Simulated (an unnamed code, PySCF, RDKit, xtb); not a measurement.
**GeI4: from the formula to a structure**

Only the formula GeI4 is given. Aim: find the structure of lowest free energy at 298.15 K, then its properties.

Plan: many cheap relaxations first (GFN2-xTB), then density-functional screening, relaxation at B3LYP-D3(BJ)/def2-SVP, vibrations and a final energy. The numbers are computed, not measured.

## (1) Candidates

A program enumerates the bonding patterns with one Lewis structure each (two rings at most, one unusual centre or charged pair), with their diastereomers. O–O, O–halogen and N–halogen bonds and N–N–N chains are not drawn. That gives 1 candidate.

| label | SMILES | spin |
| --- | --- | --- |
| c842 | [I][Ge]([I])([I])[I] | singlet |

Candidates are built by distance geometry, with a force field where one applies, in up to four conformers (letters a to d). 16 starts with atoms placed at random are added, to find patterns that the rules miss.

## (2) Search with GFN2-xTB

All 17 starts are relaxed the same way. One of them, c114 (atoms placed at random), in full:

start.xyz

```xyz
5
c114
Ge    -1.671430     0.341840    -0.137840
I      1.835160    -0.349320    -0.584620
I      0.012500     0.178960     1.663030
I     -0.829830    -1.701520    -0.163000
I      0.370800     1.557430    -0.639740
```

On the command line:

```console
$ xtb start.xyz --gfn 2 --opt
```

Standard output, cut to the lines that bear on the results:

```text
* xtb version 6.7.1
[...]
          :  # basis functions                  50          :
[...]
          :  # electrons                        32          :
[...]
          :  Hamiltonian                  GFN2-xTB          :
[...]
          :  net charge                          0          :
          :  unpaired electrons                  0          :
[...]
   *** convergence criteria satisfied after 20 iterations ***
[...]
   *** GEOMETRY OPTIMIZATION CONVERGED AFTER 15 ITERATIONS ***
[...]
   *** convergence criteria satisfied after 3 iterations ***
[...]
         ::                     SUMMARY                     ::
         :::::::::::::::::::::::::::::::::::::::::::::::::::::
         :: total energy             -17.356927198323 Eh    ::
         :: gradient norm              0.000204889304 Eh/a0 ::
         :: HOMO-LUMO gap              1.833802573071 eV    ::
         ::.................................................::
         :: SCC energy               -17.371587821604 Eh    ::
         :: -> isotropic ES           -0.013719296869 Eh    ::
         :: -> anisotropic ES          0.005583903473 Eh    ::
         :: -> anisotropic XC         -0.014455978262 Eh    ::
         :: -> dispersion             -0.010207083537 Eh    ::
         :: repulsion energy           0.014660623281 Eh    ::
         :: add. restraining           0.000000000000 Eh    ::
         :: total charge              -0.000000000000 e     ::
         :::::::::::::::::::::::::::::::::::::::::::::::::::::
[...]
        16        2.0000           -0.4131311             -11.2419 (HOMO)
        17                         -0.3457401              -9.4081 (LUMO)
[...]
     #   Z          covCN         q      C6AA      α(0)
     1  32 Ge       1.916     0.357   246.409    32.782
     2  53 I        0.976     0.034   369.412    33.179
     3  53 I        0.937    -0.203   387.047    33.962
     4  53 I        0.937    -0.204   387.115    33.965
     5  53 I        1.152     0.016   370.766    33.240
[...]
     #   Z sym  total        # sym  WBO       # sym  WBO       # sym  WBO
 ---------------------------------------------------------------------------
     1  32 Ge   2.629 --     3 I    1.261     4 I    1.260
     2  53 I    1.257 --     5 I    1.250
     3  53 I    1.276 --     1 Ge   1.261
     4  53 I    1.275 --     1 Ge   1.260
     5  53 I    1.350 --     2 I    1.250
 ---------------------------------------------------------------------------
[...]
molecular dipole:
                 x           y           z       tot (Debye)
 q only:       -0.275       0.962      -0.636
   full:       -0.890       1.917      -1.184       6.157
molecular quadrupole (traceless):
[...]
          | TOTAL ENERGY              -17.356927198323 Eh   |
          | GRADIENT NORM               0.000204889304 Eh/α |
          | HOMO-LUMO GAP               1.833802573071 eV   |
           -------------------------------------------------
[...]
```

## (3) What the search left

17 of the 17 relaxations converged; 8 ended on a minimum already found. 

| label | start | SMILES after | spin | energy (kcal/mol) | note |
| --- | --- | --- | --- | --- | --- |
| c842a | drawn | [I][Ge]([I])([I])[I] | singlet | 0.0 |  |
| c386 | random | [I][Ge][I].[I][I] ‡ | singlet | 18.3 | fell apart |
| c743 | random | [I][Ge][I].[I][I] ‡ | singlet | 18.3 | fell apart |
| c081 | random | [I][Ge][I].[I][I] ‡ | singlet | 18.3 | fell apart |
| c918 | random | [I][Ge][I].[I][I] ‡ | singlet | 18.3 | fell apart |
| c678 | random | [I][Ge][I].[I][I] ‡ | singlet | 18.3 | fell apart |
| c632 | random | [I][Ge][I].[I][I] ‡ | singlet | 18.9 | fell apart |
| c474 | random | [I][Ge][I].[I][I] ‡ | singlet | 18.9 | fell apart |
| c400 | random | [I][Ge][I].[I][I] ‡ | singlet | 18.9 | fell apart |

‡ marks the bonded skeleton alone, with all bonds drawn single: no Lewis structure was assigned that passes a check against the bond lengths.

## (4) Single points on the low minima

A choice of the minima (the low ones first, few conformers of a pattern, up to a cap) and the lowest that fell apart get a single point at r2SCAN-D4/def2-SVP on the tight-binding geometry, and one at HF/STO-3G for comparison. The lowest singlets are also tried as triplets at the same geometry (label ending in t). The first, c842a:

input.yaml

```yaml
crystal:
  periodic: [false, false, false]
  atoms:
    - {symbol: Ge, position_ang: [-1.043754, -0.797345, -1.583243]}
    - {symbol: I, position_ang: [-1.618576, -2.286929, -3.585305]}
    - {symbol: I, position_ang: [1.167413, -1.575771, -0.547811]}
    - {symbol: I, position_ang: [-2.905760, -0.959061, 0.169048]}
    - {symbol: I, position_ang: [-0.810424, 1.631341, -2.360699]}
basis:
  gaussian:
    orbitals: def2-SVP
total_charge: 0
hamiltonian:
  xc: {name: r2SCAN}
  dispersion: d4
scf:
  lower_state_search: "off"
```

On the command line:

```console
$ dft run input.yaml --threads 2 --pin off --max-ram 4350MiB --events-out events.jsonl --progress --plain --runs-dir runs
```

Standard output, cut to the lines that bear on the results:

```text
Warning: RAYON_NUM_THREADS=2 ignored (pool sized by the plan → 2); use --threads N
Functional definition: r2SCAN
  name "r2SCAN"
[...]
1615 factors; their error is unknown
[...]
mean field -88931.44152846 eV, -3268.1701962748 hartree, gradient 1.4e-6 eV, S^2 0.000000; 0 other end points of the search recorded, 0 dependent functions left out
reference -88931.44153758 eV, -3268.1701966101 hartree; 66, 66 occupied and 70, 70 virtual orbitals, 1615 factors
Total energy: -88931.52218306 eV, -3268.1731602767 hartree
Checks for a lower state left out: stability, starts, cluster_reference, orbital_swaps, neighbouring_geometries, increment
```

It took 15 s on 2 threads of Intel Xeon at 2.50GHz (Skylake/Cascade Lake), shared host.

Relative energies in kcal/mol, each column from its lowest structure that stays in one piece:

| label | SMILES | spin | GFN2-xTB | HF/STO-3G | r2SCAN-D4/def2-SVP |
| --- | --- | --- | --- | --- | --- |
| c842a | [I][Ge]([I])([I])[I] | singlet | 0.0 | 0.0 | 0.0 |
| c386 | [I][Ge][I].[I][I] ‡ | singlet | 18.3 | 78.6 | 43.8 |
| c842at | [I][Ge]([I])([I])[I] | triplet | – | – | 54.9 |

‡ marks the bonded skeleton alone, with all bonds drawn single: no Lewis structure was assigned that passes a check against the bond lengths.

## (5) Relaxing the best candidates

2 candidates are relaxed at B3LYP-D3(BJ)/def2-SVP (chosen among the lowest in one piece, with other spins of them); 1 did not finish. The first, c842a:

input.yaml

```yaml
crystal:
  periodic: [false, false, false]
  atoms:
    - symbol: Ge
      position_ang: [-1.043754, -0.797345, -1.583243]
    - symbol: I
      position_ang: [-1.618576, -2.286929, -3.585305]
    - symbol: I
      position_ang: [1.167413, -1.575771, -0.547811]
    - symbol: I
      position_ang: [-2.905760, -0.959061, 0.169048]
    - symbol: I
      position_ang: [-0.810424, 1.631341, -2.360699]
basis:
  gaussian: {orbitals: def2-SVP}
hamiltonian: {xc: {name: B3LYP}, dispersion: d3bj}
scf: {lower_state_search: "off"}
relax: {f_tol: 0.003}
```

On the command line:

```console
$ dft run input.yaml --threads 2 --pin off --max-ram 4350MiB --events-out events.jsonl --progress --plain --runs-dir runs
```

Standard output, cut to the lines that bear on the results:

```text
Warning: RAYON_NUM_THREADS=2 ignored (pool sized by the plan → 2); use --threads N
[...]
Functional definition: B3LYP
  name "B3LYP"
[...]
1832 factors; integrals over basis functions are off by at most 1.9e-4 eV
[...]
mean field -88930.10498741 eV, -3268.1210792973 hartree, gradient 5.2e-6 eV, S^2 0.000000; 0 other end points of the search recorded, 0 dependent functions left out
[...]
reference -88930.10525626 eV, -3268.1210891774 hartree; 66, 66 occupied and 70, 70 virtual orbitals, 1832 factors
relax step   1: F+E_penalty+E_count = -88930.82399094 eV  Δ(F+E_penalty+E_count) = +0.000e0 eV  max|allowed force component| = 2.406e-1 eV/Å  Δτ_max = 0.0000 Å  (12 SCF iters, accepted)
[...]
relax step   3: F+E_penalty+E_count = -88930.83688446 eV  Δ(F+E_penalty+E_count) = -4.075e-3 eV  max|allowed force component| = 7.662e-3 eV/Å  Δτ_max = 0.0148 Å  (19 SCF iters, accepted)
[...]
relax step   4: F+E_penalty+E_count = -88930.83689623 eV  Δ(F+E_penalty+E_count) = -1.177e-5 eV  max|allowed force component| = 2.175e-4 eV/Å  Δτ_max = 0.0008 Å  (13 SCF iters, accepted)
Total energy: -88930.83716339 eV, -3268.1479862680 hartree
Atom 0 at    -1.042244    -0.797572    -1.581598 Å, force     0.000069     0.000026     0.000025 eV/Å
Atom 1 at    -1.613883    -2.272000    -3.565665 Å, force    -0.000096    -0.000111    -0.000030 eV/Å
Atom 2 at     1.147286    -1.568899    -0.557758 Å, force     0.000107    -0.000074     0.000067 eV/Å
Atom 3 at    -2.888788    -0.957605     0.151007 Å, force    -0.000074    -0.000058    -0.000013 eV/Å
Atom 4 at    -0.813472     1.608310    -2.353997 Å, force    -0.000005     0.000218    -0.000050 eV/Å
Dipole moment:    -0.000016    -0.000010    -0.000001 e Å
Checks for a lower state left out: stability, starts, cluster_reference, orbital_swaps, neighbouring_geometries, increment
```

Wall time 2 min (2 threads of Intel Xeon at 2.50GHz (Skylake/Cascade Lake), shared host); peak memory 0.52 GiB.

Energy change by step (eV): 0.0000, -0.0088, -0.0129, -0.0129.

After the run. Bond lengths: Ge1–I2 2.537 Å, Ge1–I3 2.537 Å, Ge1–I4 2.537 Å, Ge1–I5 2.537 Å. Angles: I2–Ge1–I3 109.5°, I2–Ge1–I4 109.5°, I2–Ge1–I5 109.5°, I3–Ge1–I4 109.5°, I3–Ge1–I5 109.5°, I4–Ge1–I5 109.5°.

## (6) The relaxed candidates

| label | spin | r2SCAN-D4/def2-SVP (kcal/mol) | B3LYP-D3(BJ)/def2-SVP, relaxed (kcal/mol) | time |
| --- | --- | --- | --- | --- |
| c842a | singlet | 0.0 | 0.0 | 2 min |

## (7) Harmonic analysis of the finalists

The lowest few in one piece go on as finalists. Harmonic vibrations at B3LYP-D3(BJ)/def2-SVP test each finalist and give the zero-point energy and the thermal terms. The first, c842a:

input.yaml

```yaml
crystal:
  periodic: [false, false, false]
  atoms:
    - {symbol: Ge, position_ang: [-1.042244, -0.797572, -1.581598]}
    - {symbol: I, position_ang: [-1.613883, -2.272000, -3.565665]}
    - {symbol: I, position_ang: [1.147286, -1.568899, -0.557758]}
    - {symbol: I, position_ang: [-2.888788, -0.957605, 0.151007]}
    - {symbol: I, position_ang: [-0.813472, 1.608310, -2.353997]}
basis:
  gaussian:
    orbitals: def2-SVP
phonons: {}
scf:
  lower_state_search: "off"
hamiltonian:
  xc: {name: B3LYP}
  dispersion: d3bj
```

On the command line:

```console
$ dft run input.yaml --threads 2 --pin off --max-ram 4350MiB --events-out events.jsonl --progress --plain --runs-dir runs
```

Standard output, cut to the lines that bear on the results:

```text
Warning: RAYON_NUM_THREADS=2 ignored (pool sized by the plan → 2); use --threads N
Functional definition: B3LYP
  name "B3LYP"
[...]
1832 factors; integrals over basis functions are off by at most 1.8e-4 eV
[...]
mean field -88930.10553836 eV, -3268.1210995442 hartree, gradient 5.0e-6 eV, S^2 0.000000; 0 other end points of the search recorded, 0 dependent functions left out
[...]
reference -88930.10580552 eV, -3268.1211093621 hartree; 66, 66 occupied and 70, 70 virtual orbitals, 1832 factors
[...]
1832 factors; integrals over basis functions are off by at most 1.8e-4 eV
[...]
mean field -88930.10549610 eV, -3268.1210979912 hartree, gradient 1.8e-6 eV, S^2 0.000000; 0 other end points of the search recorded, 0 dependent functions left out
[...]
reference -88930.10576326 eV, -3268.1211078091 hartree; 66, 66 occupied and 70, 70 virtual orbitals, 1832 factors
[...]
mean field -88930.10562972 eV, -3268.1211029015 hartree, gradient 2.0e-6 eV, S^2 0.000000; 0 other end points of the search recorded, 0 dependent functions left out
[...]
reference -88930.10589689 eV, -3268.1211127199 hartree; 66, 66 occupied and 70, 70 virtual orbitals, 1832 factors
Total energy: -88930.83716338 eV, -3268.1479862679 hartree
Atom 0 at    -1.042244    -0.797572    -1.581598 Å, force     0.000065     0.000028     0.000025 eV/Å
Atom 1 at    -1.613883    -2.272000    -3.565665 Å, force    -0.000096    -0.000110    -0.000028 eV/Å
Atom 2 at     1.147286    -1.568899    -0.557758 Å, force     0.000108    -0.000075     0.000068 eV/Å
Atom 3 at    -2.888788    -0.957605     0.151007 Å, force    -0.000071    -0.000058    -0.000016 eV/Å
Atom 4 at    -0.813472     1.608310    -2.353997 Å, force    -0.000006     0.000215    -0.000049 eV/Å
Dipole moment:    -0.000016    -0.000010    -0.000001 e Å
Vibrations: 52.63 52.64 77.92 77.92 77.93 155.25 261.50 261.50 261.51 cm⁻¹, zero-point energy 0.079275 eV
Checks for a lower state left out: stability, starts, cluster_reference, orbital_swaps, neighbouring_geometries, increment
```

It took 9.8 min on 2 threads of Intel Xeon at 2.50GHz (Skylake/Cascade Lake), shared host; peak memory 0.53 GiB.

## (8) Zero-point energy and free-energy terms

At 298.15 K and 1 atm, ideal gas, rigid rotor and harmonic oscillator:

| label | SMILES | spin | point group | lowest mode (cm⁻¹) | zero-point (kcal/mol) | G − E (kcal/mol) |
| --- | --- | --- | --- | --- | --- | --- |
| c842a | [I][Ge]([I])([I])[I] | singlet | Td | 53 | 1.8 | -22.8 |

## (9) Energies at the top level

Single points at CCSD(T)/def2-SVP + MP2/def2-TZVPP - MP2/def2-SVP on the refined geometries decide the order.

c842a, CCSD(T)/def2-SVP:

Edit input.yaml of step 7 so:

```diff
@@ -11,7 +11,5 @@
     orbitals: def2-SVP
-phonons: {}
-scf:
-  lower_state_search: "off"
-hamiltonian:
-  xc: {name: B3LYP}
-  dispersion: d3bj
+total_charge: 0
+correlation:
+  method: ccsd_t
+  frozen_orbitals: {I: 4, Ge: 9}
```

On the command line:

```console
$ dft run input.yaml --threads 2 --pin off --max-ram 4350MiB --events-out events.jsonl --progress --plain --runs-dir runs
```

Standard output, cut to the lines that bear on the results:

```text
Warning: RAYON_NUM_THREADS=2 ignored (pool sized by the plan → 2); use --threads N
Functional definition: HF
  name "HF"
[...]
1650 factors; integrals over basis functions are off by at most 1.9e-4 eV
[...]
mean field -88760.13312845 eV, -3261.8747286915 hartree, gradient 2.3e-6 eV, S^2 0.000000; 0 other end points of the search recorded, 0 dependent functions left out
25 core orbitals not correlated: weight in the atoms' cores, before any rotation towards them, 1.000 or more for the frozen orbitals, at most 0.000 for the correlated occupied ones
reference -88760.13312845 eV, -3261.8747286915 hartree; 41, 41 occupied and 70, 70 virtual orbitals, 1650 factors
second order -18.89251935 eV of doubles, -0.00000000 eV of singles
cycle   1  -18.75906736 eV  change    1.3e-1 eV  update   1.1e-1
[...]
cycle   8  -19.26534364 eV  change   -4.5e-5 eV  update   3.2e-5
perturbative correction -0.58189008 eV, -0.0213840660 hartree
Total energy: -88779.98036218 eV, -3262.6041010779 hartree
```

It took 2.2 min on 2 threads of Intel Xeon at 2.50GHz (Skylake/Cascade Lake), shared host; peak memory 1.2 GiB.

## (10) c842a at MP2/def2-TZVPP

Edit input.yaml of step 9 so:

```diff
@@ -10,6 +10,6 @@
   gaussian:
-    orbitals: def2-SVP
+    orbitals: def2-TZVPP
 total_charge: 0
 correlation:
-  method: ccsd_t
+  method: mp2
   frozen_orbitals: {I: 4, Ge: 9}
```

On the command line:

```console
$ dft run input.yaml --threads 2 --pin off --max-ram 4350MiB --events-out events.jsonl --progress --plain --runs-dir runs
```

Standard output:

```text
Warning: RAYON_NUM_THREADS=2 ignored (pool sized by the plan → 2); use --threads N
Functional definition: HF
  name "HF"
  exchange = exact_x
  correlation = 0
2239 factors; integrals over basis functions are off by at most 7.0e-4 eV
mean field evaluation 1: about -88765.9335 eV, gradient 2.6e1 eV
mean field evaluation 2: about -88766.1308 eV, gradient 2.7e1 eV
mean field evaluation 4: about -88768.4296 eV, gradient 2.9e0 eV
mean field evaluation 8: about -88768.4925 eV, gradient 1.4e-1 eV
mean field -88768.49256137 eV, -3262.1819321851 hartree, gradient 2.3e-6 eV, S^2 0.000000; 0 other end points of the search recorded, 0 dependent functions left out
25 core orbitals not correlated: weight in the atoms' cores, before any rotation towards them, 1.000 or more for the frozen orbitals, at most 0.000 for the correlated occupied ones
reference -88768.49256137 eV, -3262.1819321851 hartree; 41, 41 occupied and 182, 182 virtual orbitals, 2239 factors
second order -60.55554615 eV of doubles, -0.00000000 eV of singles
Total energy: -88829.04810752 eV, -3264.4073074600 hartree
```

Wall time 37 s (2 threads of Intel Xeon at 2.50GHz (Skylake/Cascade Lake), shared host); peak memory 1 GiB.

## (11) Putting it together

Energies in kcal/mol from c842a; G adds the thermal terms to the CCSD(T)/def2-SVP + MP2/def2-TZVPP - MP2/def2-SVP energy. The columns left of the relaxed level are at the tight-binding geometries.

| label | SMILES | spin | GFN2-xTB | HF/STO-3G | r2SCAN-D4/def2-SVP | B3LYP-D3(BJ)/def2-SVP | HF/def2-SVP | MP2/def2-SVP | CCSD(T)/def2-SVP + MP2/def2-TZVPP - MP2/def2-SVP | G | share at equilibrium | T1 |
| --- | --- | --- | --- | --- | --- | --- | --- | --- | --- | --- | --- | --- |
| c842a | [I][Ge]([I])([I])[I] | singlet | 0.0 | 0.0 | 0.0 | 0.0 | 0.0 | 0.0 | 0.0 | 0.0 | 100.0 % | 0.008 |

Lowest found: c842a, `[I][Ge]([I])([I])[I]`, a singlet of point group Td. Bond lengths: Ge1–I2 2.537 Å, Ge1–I3 2.537 Å, Ge1–I4 2.537 Å, Ge1–I5 2.537 Å. Angles: I2–Ge1–I3 109.5°, I2–Ge1–I4 109.5°, I2–Ge1–I5 109.5°, I3–Ge1–I4 109.5°, I3–Ge1–I5 109.5°, I4–Ge1–I5 109.5°.

```xyz
5

Ge   -1.0422   -0.7976   -1.5816
I    -1.6139   -2.2720   -3.5657
I     1.1473   -1.5689   -0.5578
I    -2.8888   -0.9576    0.1510
I    -0.8135    1.6083   -2.3540
```

## (12) Density, orbitals and dipole (PBE0/def2-SVPD)

Edit input.yaml of step 10 so:

```diff
@@ -10,6 +10,7 @@
   gaussian:
-    orbitals: def2-TZVPP
-total_charge: 0
-correlation:
-  method: mp2
-  frozen_orbitals: {I: 4, Ge: 9}
+    orbitals: def2-SVPD
+hamiltonian:
+  xc: {name: PBE0}
+output:
+  forces: true
+  orbitals: {seedname: orbitals}
```

On the command line:

```console
$ dft run input.yaml --threads 2 --pin off --max-ram 4350MiB --events-out events.jsonl --progress --plain --runs-dir runs
```

Standard output, cut to the lines that bear on the results:

```text
Warning: RAYON_NUM_THREADS=2 ignored (pool sized by the plan → 2); use --threads N
Functional definition: PBE0
  name "PBE0"
[...]
2134 factors; integrals over basis functions are off by at most 1.6e-4 eV
[...]
mean field -88913.44591549 eV, -3267.5088696959 hartree, gradient 3.4e-5 eV, S^2 0.000000; 0 other end points of the search recorded, 0 dependent functions left out
[...]
reference -88913.44598162 eV, -3267.5088721263 hartree; 66, 66 occupied and 112, 112 virtual orbitals, 2134 factors
Total energy: -88913.44598162 eV, -3267.5088721263 hartree
Atom 0 at    -1.042244    -0.797572    -1.581598 Å, force     0.000073     0.000036     0.000022 eV/Å
Atom 1 at    -1.613883    -2.272000    -3.565665 Å, force     0.061255     0.158127     0.212897 eV/Å
Atom 2 at     1.147286    -1.568899    -0.557758 Å, force    -0.234871     0.082705    -0.109811 eV/Å
Atom 3 at    -2.888788    -0.957605     0.151007 Å, force     0.198099     0.017119    -0.185954 eV/Å
Atom 4 at    -0.813472     1.608310    -2.353997 Å, force    -0.024557    -0.257988     0.082845 eV/Å
Dipole moment:    -0.000015    -0.000010     0.000001 e Å
```

It took 32 s on 2 threads of Intel Xeon at 2.50GHz (Skylake/Cascade Lake), shared host; peak memory 0.82 GiB.

(Continued in part 2 of 2.)
